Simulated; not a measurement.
Write a Python script for the program through its Python package that makes a rigid scan of one bond length of CH6AlNSi, SMILES [AlH2][CH]1N[SiH2]1. Settings (for the species named): r2SCAN, def2-SVP basis, multiplicity 1.

The script reads `ch6alnsi.xyz`:
```text
10

Al   -1.51680    0.75270   -0.65790
C    -0.00850   -0.43200   -0.51330
N    -0.00920   -1.07220    0.75350
Si    1.40220    0.22010    0.56020
H    -1.78920    1.62390   -2.03020
H    -2.54610    1.01540    0.57270
H     0.34680   -1.09270   -1.33820
H     0.54040   -1.98090    0.65700
H     1.02090    1.36380    1.48490
H     2.64250   -0.44930    0.51420
```

`ch6alnsi_scan.py`
```python
# -*- coding: utf-8 -*-
'''Potential curve of CH6AlNSi along one bond.'''

import warnings

import dft as az
import numpy as np

warnings.simplefilter('ignore', az.DeckWarning)

mol = az.Crystal.molecule_from_extxyz('ch6alnsi.xyz')

symbols = [site.symbol for site in mol.cartesian_sites]
start = np.array([site.position_ang for site in mol.cartesian_sites])
axis = (start[8] - start[3]) / np.linalg.norm(start[8] - start[3])
moving = [8]
lengths, energies = [1.29, 1.4, 1.52, 1.67, 1.9, 2.28, 2.73, 3.34], []
for length in lengths:
    xyz = start.copy()
    xyz[moving] += (length - np.linalg.norm(start[8] - start[3])) * axis
    point = az.Crystal.molecule()
    for symbol, place in zip(symbols, xyz):
        point = point.atom(symbol, place.tolist())
    calculation = (
        point.calculation()
        .basis(gaussian='def2-SVP')
        .functional('r2scan')
    )
    r = calculation.run(threads=1, pin='off').report
    energies.append(r['free_energy_ev'])
    print(f'r = {length:6.3f} A  E = {energies[-1]:.5f} eV  <S^2> = {abs(r["mean_field"]["state"]["spin_squared"]):.3f}')

print('energy above the lowest point (eV):', [round(e - min(energies), 3) for e in energies])
```

`python ch6alnsi_scan.py` gives:
```text
r =  1.290 A  E = -17086.98792 eV  <S^2> = 0.000
r =  1.400 A  E = -17087.37253 eV  <S^2> = 0.000
r =  1.520 A  E = -17087.42688 eV  <S^2> = 0.000
r =  1.670 A  E = -17087.18510 eV  <S^2> = 0.000
r =  1.900 A  E = -17086.51270 eV  <S^2> = 0.000
r =  2.280 A  E = -17085.26836 eV  <S^2> = 0.000
r =  2.730 A  E = -17084.07070 eV  <S^2> = 0.000
r =  3.340 A  E = -17083.02854 eV  <S^2> = 0.000
energy above the lowest point (eV): [0.439, 0.054, 0.0, 0.242, 0.914, 2.159, 3.356, 4.398]
```

Total energies depend on the basis set; only differences at equal settings carry meaning. The rest of the molecule is held rigid at a force-field or estimated start geometry, and the basis set is modest; single-reference methods fail as a bond breaks. The orbitals are restricted, so S² is zero by construction. Toward dissociation an unrestricted state can lie under the restricted one, by tenths of an eV for polar bonds under a functional and by 1 to 2 eV or more for others. Hardware and time: 18 s on 1 thread of Intel(R) Xeon(R) Processor @ 2.30GHz, on a shared host, peak memory 0.26 GiB.
